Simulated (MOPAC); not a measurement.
# CH5GeIO (SMILES C[O][GeH2][I]) at PM7-

Wanted: a geometry optimisation of CH5GeIO. 

The results are computed with MOPAC 23.2.5.

4 further runs of the same task are left out: 2 that didn't finish, 2 set aside as unsound or not needed.

**1. The structure to begin with**

CH5GeIO: 9 atoms, total charge 0, spin state singlet. SMILES: `C[O][GeH2][I]`. All atoms were displaced at random from a relaxed shape. The run starts from this shape.

Bond lengths: C1–O2 1.431 Å, O2–Ge3 1.746 Å, Ge3–I4 2.472 Å, C1–H5 1.088 Å, C1–H6 1.082 Å, C1–H7 1.103 Å, Ge3–H8 1.562 Å, Ge3–H9 1.550 Å. Some angles: C1–O2–Ge3 117.5°, O2–Ge3–I4 105.6°, O2–C1–H5 110.5°, O2–C1–H6 114.2°, O2–C1–H7 107.3°, O2–Ge3–H8 109.6°, O2–Ge3–H9 110.7°, I4–Ge3–H8 109.7°, I4–Ge3–H9 110.5°, H5–C1–H6 108.7°.

**2. A geometry optimisation at PM7-**

File run.mop:

```
PM7- MULLIK CYCLES=300 DISP GNORM=0.02 BONDS THREADS=1 AUX(PRECISION=6)
optimise of CH5GeIO
C[O][GeH2][I]
C      0.488688 +1     1.342928 +1     0.247809 +1
O      0.755575 +1    -0.058252 +1     0.357177 +1
Ge    -0.458975 +1    -1.160851 +1    -0.241758 +1
I      0.423176 +1    -3.426095 +1     0.205267 +1
H      0.391654 +1     1.632806 +1    -0.796264 +1
H     -0.394257 +1     1.668772 +1     0.780885 +1
H      1.359449 +1     1.876798 +1     0.663748 +1
H     -1.792121 +1    -0.949213 +1     0.543835 +1
H     -0.684575 +1    -0.956429 +1    -1.762008 +1
```

Launch:

```
$ mopac run.mop
```

run.out:

```text
MOPAC v23.2.5
PM7- CALCULATION RESULTS

 *  PM7        - The PM7 Hamiltonian to be used
 *  THREADS=1  - MULTI-THREADING NOT USED
 *  CYCLES=    - DO A MAXIMUM OF 300 STEPS
 *  GNORM      - EXIT WHEN GRADIENT NORM DROPS BELOW 0.020
 *  AUX        - OUTPUT AUXILIARY INFORMATION
 *  DISP       - PRINT DISPERSION AND HYDROGEN BOND ENERGIES
 *  BONDS      - FINAL BOND-ORDER MATRIX TO BE PRINTED
 *  MULLIK     - THE MULLIKEN ANALYSIS TO BE PERFORMED
PM7- MULLIK CYCLES=300 DISP GNORM=0.02 BONDS THREADS=1 AUX(PRECISION=6)
 optimise of CH5GeIO
 C[O][GeH2][I]
   ATOM   CHEMICAL          X               Y               Z
  NUMBER   SYMBOL      (ANGSTROMS)     (ANGSTROMS)     (ANGSTROMS)

     1       C          0.48868800  *   1.34292800  *   0.24780900  *
     2       O          0.75557500  *  -0.05825200  *   0.35717700  *
     3      Ge         -0.45897500  *  -1.16085100  *  -0.24175800  *
     4       I          0.42317600  *  -3.42609500  *   0.20526700  *
     5       H          0.39165400  *   1.63280600  *  -0.79626400  *
     6       H         -0.39425700  *   1.66877200  *   0.78088500  *
     7       H          1.35944900  *   1.87679800  *   0.66374800  *
     8       H         -1.79212100  *  -0.94921300  *   0.54383500  *
     9       H         -0.68457500  *  -0.95642900  *  -1.76200800  *

          CARTESIAN COORDINATES

    NO.       ATOM           X           Y           Z

     1         C          0.4887      1.3429      0.2478
     2         O          0.7556     -0.0583      0.3572
     3        Ge         -0.4590     -1.1609     -0.2418
     4         I          0.4232     -3.4261      0.2053
     5         H          0.3917      1.6328     -0.7963
     6         H         -0.3943      1.6688      0.7809
     7         H          1.3594      1.8768      0.6637
     8         H         -1.7921     -0.9492      0.5438
     9         H         -0.6846     -0.9564     -1.7620

           Empirical Formula: C H5 O Ge I  =     9 atoms

      MOLECULAR POINT GROUP   :   Cs

      RHF CALCULATION, NO. OF DOUBLY OCCUPIED LEVELS = 13

          Geometry optimization using EF

          DIAGONAL MATRIX USED AS START HESSIAN

 CYCLE:     1 TIME:   0.008 TIME LEFT:  2.00D  GRAD.:    68.832 HEAT: -36.65980
 CYCLE:     2 TIME:   0.000 TIME LEFT:  2.00D  GRAD.:    60.266 HEAT: -38.70565
 CYCLE:     3 TIME:   0.000 TIME LEFT:  2.00D  GRAD.:    38.077 HEAT: -40.68329
 CYCLE:     4 TIME:   0.000 TIME LEFT:  2.00D  GRAD.:    49.393 HEAT: -41.06877
 CYCLE:     5 TIME:   0.000 TIME LEFT:  2.00D  GRAD.:    50.987 HEAT: -41.14113
 CYCLE:     6 TIME:   0.008 TIME LEFT:  2.00D  GRAD.:    17.479 HEAT: -42.49487
 CYCLE:     7 TIME:   0.000 TIME LEFT:  2.00D  GRAD.:    10.572 HEAT: -42.76193
 CYCLE:     8 TIME:   0.000 TIME LEFT:  2.00D  GRAD.:     7.756 HEAT: -42.93229
 CYCLE:     9 TIME:   0.000 TIME LEFT:  2.00D  GRAD.:     5.100 HEAT: -43.02967
 CYCLE:    10 TIME:   0.000 TIME LEFT:  2.00D  GRAD.:     3.925 HEAT: -43.05138
 CYCLE:    11 TIME:   0.000 TIME LEFT:  2.00D  GRAD.:     3.386 HEAT: -43.06656
 CYCLE:    12 TIME:   0.000 TIME LEFT:  2.00D  GRAD.:     2.683 HEAT: -43.08387
 CYCLE:    13 TIME:   0.008 TIME LEFT:  2.00D  GRAD.:     2.241 HEAT: -43.09911
 CYCLE:    14 TIME:   0.000 TIME LEFT:  2.00D  GRAD.:     1.766 HEAT: -43.10964
 CYCLE:    15 TIME:   0.000 TIME LEFT:  2.00D  GRAD.:     1.363 HEAT: -43.11443
 CYCLE:    16 TIME:   0.000 TIME LEFT:  2.00D  GRAD.:     1.268 HEAT: -43.11804
 CYCLE:    17 TIME:   0.000 TIME LEFT:  2.00D  GRAD.:     1.209 HEAT: -43.12106
 CYCLE:    18 TIME:   0.000 TIME LEFT:  2.00D  GRAD.:     1.256 HEAT: -43.12504
 CYCLE:    19 TIME:   0.008 TIME LEFT:  2.00D  GRAD.:     1.362 HEAT: -43.12789
 CYCLE:    20 TIME:   0.000 TIME LEFT:  2.00D  GRAD.:     1.588 HEAT: -43.13161
 CYCLE:    21 TIME:   0.000 TIME LEFT:  2.00D  GRAD.:     1.776 HEAT: -43.13609
 CYCLE:    22 TIME:   0.000 TIME LEFT:  2.00D  GRAD.:     1.717 HEAT: -43.14181
 CYCLE:    23 TIME:   0.000 TIME LEFT:  2.00D  GRAD.:     1.266 HEAT: -43.14484
 CYCLE:    24 TIME:   0.000 TIME LEFT:  2.00D  GRAD.:     1.365 HEAT: -43.14801
 CYCLE:    25 TIME:   0.000 TIME LEFT:  2.00D  GRAD.:     0.938 HEAT: -43.14949
 CYCLE:    26 TIME:   0.008 TIME LEFT:  2.00D  GRAD.:     0.922 HEAT: -43.15219
 CYCLE:    27 TIME:   0.000 TIME LEFT:  2.00D  GRAD.:     0.444 HEAT: -43.15318
 CYCLE:    28 TIME:   0.000 TIME LEFT:  2.00D  GRAD.:     0.340 HEAT: -43.15377
 CYCLE:    29 TIME:   0.000 TIME LEFT:  2.00D  GRAD.:     0.272 HEAT: -43.15395
 CYCLE:    30 TIME:   0.000 TIME LEFT:  2.00D  GRAD.:     0.318 HEAT: -43.15426
 CYCLE:    31 TIME:   0.000 TIME LEFT:  2.00D  GRAD.:     0.354 HEAT: -43.15449
 CYCLE:    32 TIME:   0.000 TIME LEFT:  2.00D  GRAD.:     0.496 HEAT: -43.15570
 CYCLE:    33 TIME:   0.008 TIME LEFT:  2.00D  GRAD.:     0.717 HEAT: -43.15746
 CYCLE:    34 TIME:   0.000 TIME LEFT:  2.00D  GRAD.:     4.346 HEAT: -43.15968
 CYCLE:    35 TIME:   0.000 TIME LEFT:  2.00D  GRAD.:     2.027 HEAT: -43.16715
 CYCLE:    36 TIME:   0.008 TIME LEFT:  2.00D  GRAD.:     1.853 HEAT: -43.16968
 CYCLE:    37 TIME:   0.000 TIME LEFT:  2.00D  GRAD.:     9.031 HEAT: -43.17373
 CYCLE:    38 TIME:   0.000 TIME LEFT:  2.00D  GRAD.:     2.304 HEAT: -43.20826
 CYCLE:    39 TIME:   0.000 TIME LEFT:  2.00D  GRAD.:     2.573 HEAT: -43.22894
 CYCLE:    40 TIME:   0.000 TIME LEFT:  2.00D  GRAD.:     4.613 HEAT: -43.24045
 CYCLE:    41 TIME:   0.000 TIME LEFT:  2.00D  GRAD.:     1.715 HEAT: -43.28607
 CYCLE:    42 TIME:   0.008 TIME LEFT:  2.00D  GRAD.:     3.271 HEAT: -43.34783
 CYCLE:    43 TIME:   0.000 TIME LEFT:  2.00D  GRAD.:    12.950 HEAT: -43.42846
 CYCLE:    44 TIME:   0.000 TIME LEFT:  2.00D  GRAD.:    10.938 HEAT: -43.44986
 CYCLE:    45 TIME:   0.000 TIME LEFT:  2.00D  GRAD.:     3.110 HEAT: -43.54694
 CYCLE:    46 TIME:   0.000 TIME LEFT:  2.00D  GRAD.:     2.966 HEAT: -43.59547
 CYCLE:    47 TIME:   0.008 TIME LEFT:  2.00D  GRAD.:     5.209 HEAT: -43.68270
 CYCLE:    48 TIME:   0.000 TIME LEFT:  2.00D  GRAD.:    15.700 HEAT: -43.89993
 CYCLE:    49 TIME:   0.000 TIME LEFT:  2.00D  GRAD.:    13.283 HEAT: -43.90607
 CYCLE:    50 TIME:   0.008 TIME LEFT:  2.00D  GRAD.:     5.388 HEAT: -44.00222
 CYCLE:    51 TIME:   0.000 TIME LEFT:  2.00D  GRAD.:     3.932 HEAT: -44.06439
 CYCLE:    52 TIME:   0.000 TIME LEFT:  2.00D  GRAD.:     4.938 HEAT: -44.15232
 CYCLE:    53 TIME:   0.000 TIME LEFT:  2.00D  GRAD.:     7.554 HEAT: -44.31932
 CYCLE:    54 TIME:   0.000 TIME LEFT:  2.00D  GRAD.:    27.163 HEAT: -44.53769
 CYCLE:    55 TIME:   0.008 TIME LEFT:  2.00D  GRAD.:    21.588 HEAT: -44.69353
 CYCLE:    56 TIME:   0.000 TIME LEFT:  2.00D  GRAD.:     5.908 HEAT: -44.96706
 CYCLE:    57 TIME:   0.000 TIME LEFT:  2.00D  GRAD.:     6.768 HEAT: -45.13181
 CYCLE:    58 TIME:   0.000 TIME LEFT:  2.00D  GRAD.:    13.844 HEAT: -45.39578
 CYCLE:    59 TIME:   0.000 TIME LEFT:  2.00D  GRAD.:    29.890 HEAT: -45.71909
 CYCLE:    60 TIME:   0.008 TIME LEFT:  2.00D  GRAD.:    17.598 HEAT: -46.11010
 CYCLE:    61 TIME:   0.000 TIME LEFT:  2.00D  GRAD.:    20.485 HEAT: -46.75328
 CYCLE:    62 TIME:   0.000 TIME LEFT:  2.00D  GRAD.:    19.774 HEAT: -46.91404
 CYCLE:    63 TIME:   0.000 TIME LEFT:  2.00D  GRAD.:    16.888 HEAT: -47.22337
 CYCLE:    64 TIME:   0.000 TIME LEFT:  2.00D  GRAD.:    11.872 HEAT: -47.30968
 CYCLE:    65 TIME:   0.000 TIME LEFT:  2.00D  GRAD.:     5.158 HEAT: -47.41418
 CYCLE:    66 TIME:   0.008 TIME LEFT:  2.00D  GRAD.:     6.093 HEAT: -47.50657
 CYCLE:    67 TIME:   0.000 TIME LEFT:  2.00D  GRAD.:    10.591 HEAT: -47.63938
 CYCLE:    68 TIME:   0.000 TIME LEFT:  2.00D  GRAD.:     9.881 HEAT: -47.75398
 CYCLE:    69 TIME:   0.000 TIME LEFT:  2.00D  GRAD.:     7.118 HEAT: -47.87833
 CYCLE:    70 TIME:   0.000 TIME LEFT:  2.00D  GRAD.:     5.114 HEAT: -47.92563
 CYCLE:    71 TIME:   0.008 TIME LEFT:  2.00D  GRAD.:     2.642 HEAT: -47.95956
 CYCLE:    72 TIME:   0.000 TIME LEFT:  2.00D  GRAD.:     2.904 HEAT: -47.99118
 CYCLE:    73 TIME:   0.000 TIME LEFT:  2.00D  GRAD.:     3.242 HEAT: -48.00135
 CYCLE:    74 TIME:   0.000 TIME LEFT:  2.00D  GRAD.:     2.527 HEAT: -48.00839
 CYCLE:    75 TIME:   0.000 TIME LEFT:  2.00D  GRAD.:     2.346 HEAT: -48.01392
 CYCLE:    76 TIME:   0.000 TIME LEFT:  2.00D  GRAD.:     1.994 HEAT: -48.02100
 CYCLE:    77 TIME:   0.000 TIME LEFT:  2.00D  GRAD.:     1.401 HEAT: -48.02996
 CYCLE:    78 TIME:   0.008 TIME LEFT:  2.00D  GRAD.:     0.842 HEAT: -48.03193
 CYCLE:    79 TIME:   0.000 TIME LEFT:  2.00D  GRAD.:     0.544 HEAT: -48.03271
 CYCLE:    80 TIME:   0.000 TIME LEFT:  2.00D  GRAD.:     0.451 HEAT: -48.03307
 CYCLE:    81 TIME:   0.000 TIME LEFT:  2.00D  GRAD.:     0.460 HEAT: -48.03340
 CYCLE:    82 TIME:   0.000 TIME LEFT:  2.00D  GRAD.:     0.535 HEAT: -48.03403
 CYCLE:    83 TIME:   0.000 TIME LEFT:  2.00D  GRAD.:     0.661 HEAT: -48.03490
 CYCLE:    84 TIME:   0.000 TIME LEFT:  2.00D  GRAD.:     0.827 HEAT: -48.03622
 CYCLE:    85 TIME:   0.008 TIME LEFT:  2.00D  GRAD.:     1.120 HEAT: -48.03860
 CYCLE:    86 TIME:   0.000 TIME LEFT:  2.00D  GRAD.:     1.604 HEAT: -48.04308
 CYCLE:    87 TIME:   0.000 TIME LEFT:  2.00D  GRAD.:     2.915 HEAT: -48.05158
 CYCLE:    88 TIME:   0.000 TIME LEFT:  2.00D  GRAD.:     2.024 HEAT: -48.06106
 CYCLE:    89 TIME:   0.000 TIME LEFT:  2.00D  GRAD.:     2.549 HEAT: -48.07332
 CYCLE:    90 TIME:   0.000 TIME LEFT:  2.00D  GRAD.:     2.140 HEAT: -48.07274
 CYCLE:    91 TIME:   0.008 TIME LEFT:  2.00D  GRAD.:     1.240 HEAT: -48.07944
 CYCLE:    92 TIME:   0.000 TIME LEFT:  2.00D  GRAD.:     1.758 HEAT: -48.08144
 CYCLE:    93 TIME:   0.000 TIME LEFT:  2.00D  GRAD.:     1.234 HEAT: -48.08384
 CYCLE:    94 TIME:   0.000 TIME LEFT:  2.00D  GRAD.:     3.015 HEAT: -48.08395
 CYCLE:    95 TIME:   0.000 TIME LEFT:  2.00D  GRAD.:     0.708 HEAT: -48.08914
 CYCLE:    96 TIME:   0.000 TIME LEFT:  2.00D  GRAD.:     0.594 HEAT: -48.09041
 CYCLE:    97 TIME:   0.008 TIME LEFT:  2.00D  GRAD.:     1.027 HEAT: -48.09114
 CYCLE:    98 TIME:   0.000 TIME LEFT:  2.00D  GRAD.:     0.488 HEAT: -48.09178
 CYCLE:    99 TIME:   0.000 TIME LEFT:  2.00D  GRAD.:     0.266 HEAT: -48.09214
 CYCLE:   100 TIME:   0.000 TIME LEFT:  2.00D  GRAD.:     0.198 HEAT: -48.09215
 CYCLE:   101 TIME:   0.000 TIME LEFT:  2.00D  GRAD.:     0.174 HEAT: -48.09203
 CYCLE:   102 TIME:   0.000 TIME LEFT:  2.00D  GRAD.:     0.051 HEAT: -48.09210
 CYCLE:   103 TIME:   0.000 TIME LEFT:  2.00D  GRAD.:     0.025 HEAT: -48.09210
 CYCLE:   104 TIME:   0.008 TIME LEFT:  2.00D  GRAD.:     0.017 HEAT: -48.09210

     GRADIENT =  0.01749 IS LESS THAN CUTOFF =  0.02000

 -------------------------------------------------------------------------------
 PM7- MULLIK CYCLES=300 DISP GNORM=0.02 BONDS THREADS=1 AUX(PRECISION=6)
 optimise of CH5GeIO
 C[O][GeH2][I]

     GEOMETRY OPTIMISED USING EIGENVECTOR FOLLOWING (EF).
     SCF FIELD WAS ACHIEVED

                              PM7- CALCULATION

          FINAL HEAT OF FORMATION =        -48.09210 KCAL/MOL =    -201.21733 KJ/MOL

          TOTAL ENERGY            =     -18396.99197 KCAL/MOL = ELECTRONIC ENERGY + CORE-CORE REPULSION
          ENERGY OF ATOMS         =      18348.89988 KCAL/MOL
                              SUM =        -48.09210 KCAL/MOL
          DISPERSION ENERGY       =          0.00000 KCAL/MOL
                              SUM =        -48.09210 KCAL/MOL = FINAL HEAT OF FORMATION

          TOTAL ENERGY            =       -797.76908 EV
          ELECTRONIC ENERGY       =      -2216.33737 EV
          CORE-CORE REPULSION     =       1418.56829 EV
          COSMO AREA              =        135.98 SQUARE ANGSTROMS
          COSMO VOLUME            =        130.40 CUBIC ANGSTROMS

          GRADIENT NORM           =          0.01749          =       0.00583 PER ATOM
          IONIZATION POTENTIAL    =          9.267983 EV
          HOMO LUMO ENERGIES (EV) =         -9.268 -0.667
          NO. OF FILLED LEVELS    =         13
          MOLECULAR WEIGHT        =        232.5444         POINT GROUP:  C1

          MOLECULAR DIMENSIONS (Angstroms)

            Atom       Atom       Distance
            H     5    I     4     4.86063
            H     6    H     9     3.68738
            H     8    H     7     3.41704

          SCF CALCULATIONS        =        119

          WALL-CLOCK TIME         =      0.148 SECONDS
          COMPUTATION TIME        =      0.144 SECONDS

   ATOM   CHEMICAL          X               Y               Z
  NUMBER   SYMBOL      (ANGSTROMS)     (ANGSTROMS)     (ANGSTROMS)

     1       C          0.74800666  *   0.79677326  *   0.67410851  *
     2       O          0.17871704  *   0.22506346  *  -0.43767086  *
     3      Ge         -0.59980449  *  -1.27877491  *  -0.59876876  *
     4       I          0.53315408  *  -3.00050072  *   0.50814730  *
     5       H          0.94860031  *   1.84065700  *   0.38034308  *
     6       H          0.05296349  *   0.76307373  *   1.52393982  *
     7       H          1.68931040  *   0.28273775  *   0.91476330  *
     8       H         -1.96378142  *  -1.13681885  *   0.02610453  *
     9       H         -0.48271011  *  -1.49514662  *  -2.08855417  *

                             CARTESIAN COORDINATES

   1    C        0.748006658     0.796773260     0.674108513
   2    O        0.178717040     0.225063462    -0.437670862
   3   Ge       -0.599804494    -1.278774911    -0.598768758
   4    I        0.533154081    -3.000500718     0.508147302
   5    H        0.948600312     1.840656997     0.380343075
   6    H        0.052963489     0.763073732     1.523939819
   7    H        1.689310405     0.282737754     0.914763296
   8    H       -1.963781418    -1.136818846     0.026104535
   9    H       -0.482710106    -1.495146618    -2.088554174

           Empirical Formula: C H5 O Ge I  =     9 atoms

      MOLECULAR POINT GROUP   :   C1

                  EIGENVALUES
 -28.72299 -25.14649 -23.53398 -19.16090 -15.60039 -15.21861 -14.94329 -12.79658
 -11.26519 -10.62953 -10.02859  -9.52555  -9.26798  -0.66701   0.44771   1.23882
   2.20587   4.50725   5.78377   5.83512   6.39657 124.69109 124.71394 124.87769
 124.91150 124.93193

              NET ATOMIC CHARGES AND DIPOLE CONTRIBUTIONS

  ATOM NO.   TYPE          CHARGE      No. of ELECS.   s-Pop       p-Pop       d-Pop
    1          C          -0.070474        4.0705     1.06951     3.00097
    2          O          -0.705412        6.7054     1.74518     4.96023
    3         Ge           0.377510        3.6225     1.12874     2.49375
    4          I          -0.228071        7.2281     1.77946     5.44263     0.00598
    5          H           0.135734        0.8643     0.86427
    6          H           0.106076        0.8939     0.89392
    7          H           0.114741        0.8853     0.88526
    8          H           0.115599        0.8844     0.88440
    9          H           0.154297        0.8457     0.84570
 DIPOLE           X         Y         Z       TOTAL
 POINT-CHG.    -2.402    -0.059    -0.392     2.435
 HYBRID        -0.032     0.775    -0.269     0.821
 SUM           -2.434     0.716    -0.662     2.622

          ATOMIC ORBITAL ELECTRON POPULATIONS

     Atom    s        px        py        pz      x^2-y^2     xz        z^2       yz        xy
    1  C   1.06951   1.05273   1.06112   0.88711
    2  O   1.74518   1.81854   1.59627   1.54542
    3 Ge   1.12874   0.89068   0.57779   1.02528
    4  I   1.77946   1.87740   1.67926   1.88597   0.00091   0.00085   0.00075   0.00166   0.00181
    5  H   0.86427
    6  H   0.89392
    7  H   0.88526
    8  H   0.88440
    9  H   0.84570

          BONDING CONTRIBUTION OF EACH M.O.

  1.3763  1.1097  1.5454  1.6019  1.4262  1.6566  1.4809  1.8026  1.2882  0.7536
  0.8026  0.2543  0.2897 -1.7148 -1.8609 -1.9887 -1.9975 -1.8537 -1.9941 -1.9889
 -1.9727 -0.0023 -0.0028 -0.0078 -0.0005 -0.0033

            (VALENCIES)   BOND ORDERS

     1  C     (3.867)     6  H 0.975     7  H 0.974     5  H 0.964     2  O 0.924     3 Ge 0.015     9  H 0.011

     2  O     (1.834)     1  C 0.924     3 Ge 0.780     4  I 0.076     8  H 0.025     6  H 0.012     7  H 0.011

     3 Ge     (3.659)     4  I 0.979     9  H 0.936     8  H 0.933     2  O 0.780     1  C 0.015     5  H 0.015

     4  I     (1.108)     3 Ge 0.979     2  O 0.076     8  H 0.024     9  H 0.024

     5  H     (0.982)     1  C 0.964     3 Ge 0.015

     6  H     (0.989)     1  C 0.975     2  O 0.012

     7  H     (0.987)     1  C 0.974     2  O 0.011

     8  H     (0.987)     3 Ge 0.933     2  O 0.025     4  I 0.024

     9  H     (0.976)     3 Ge 0.936     4  I 0.024     1  C 0.011

           MULLIKEN POPULATION ANALYSIS

        MULLIKEN POPULATIONS AND CHARGES

      NO.  ATOM   POPULATION      CHARGE
        1    C     4.187567     -0.187567
        2    O     6.727872     -0.727872
        3   Ge     3.794795      0.205205
        4    I     7.163923     -0.163923
        5    H     0.819840      0.180160
        6    H     0.856488      0.143512
        7    H     0.846155      0.153845
        8    H     0.826473      0.173527
        9    H     0.776888      0.223112

 *                    *
 * JOB ENDED NORMALLY *
 *                    *

 TOTAL JOB TIME:             0.15 SECONDS

 == MOPAC DONE ==
```

Wall time 0.18 s (1 thread of Intel Xeon 6975P-C (Granite Rapids), shared host).

Step by step:

```csv
step,energy from the first frame kept (eV),largest force (eV/Å)
0,0.0000,1.7308
5,-0.2530,0.4699
10,-0.2778,0.0958
15,-0.2801,0.0280
20,-0.2808,0.0405
25,-0.2815,0.0234
30,-0.2816,0.0076
35,-0.2823,0.0435
40,-0.2873,0.0363
45,-0.3008,0.1022
50,-0.3211,0.0832
55,-0.3602,0.1165
60,-0.4377,0.5404
65,-0.4704,0.2005
70,-0.4900,0.0680
75,-0.4927,0.0557
80,-0.4932,0.0097
85,-0.4936,0.0420
90,-0.4952,0.0303
95,-0.4957,0.0157
100,-0.4957,0.0044
103,-0.4958,0.0005
```

After the run. Bond lengths: C1–O2 1.374 Å, O2–Ge3 1.701 Å, Ge3–I4 2.339 Å, C1–H5 1.103 Å, C1–H6 1.098 Å, C1–H7 1.099 Å, Ge3–H8 1.507 Å, Ge3–H9 1.510 Å. Some angles: C1–O2–Ge3 129.4°, O2–Ge3–I4 112.6°, O2–C1–H5 104.7°, O2–C1–H6 110.6°, O2–C1–H7 109.7°, O2–Ge3–H8 107.0°, O2–Ge3–H9 100.6°, I4–Ge3–H8 108.1°, I4–Ge3–H9 108.9°, H5–C1–H6 110.5°.

**3. What came out**

At PM7-:

| quantity | value |
| --- | --- |
| total energy at the end | -29.31747 Eh |
| dipole moment | 2.62 D |
| HOMO energy | -9.27 eV |
| LUMO energy | -0.67 eV |
| HOMO–LUMO gap | 8.60 eV |
| heat of formation | -48.1 kcal/mol |

At the final geometry: Bond lengths: C1–O2 1.374 Å, O2–Ge3 1.701 Å, Ge3–I4 2.339 Å, C1–H5 1.103 Å, C1–H6 1.098 Å, C1–H7 1.099 Å, Ge3–H8 1.507 Å, Ge3–H9 1.510 Å. Some angles: C1–O2–Ge3 129.4°, O2–Ge3–I4 112.6°, O2–C1–H5 104.7°, O2–C1–H6 110.6°, O2–C1–H7 109.7°, O2–Ge3–H8 107.0°, O2–Ge3–H9 100.6°, I4–Ge3–H8 108.1°, I4–Ge3–H9 108.9°, H5–C1–H6 110.5°. The optimisation took 103 steps and changed the energy by -0.496 eV.
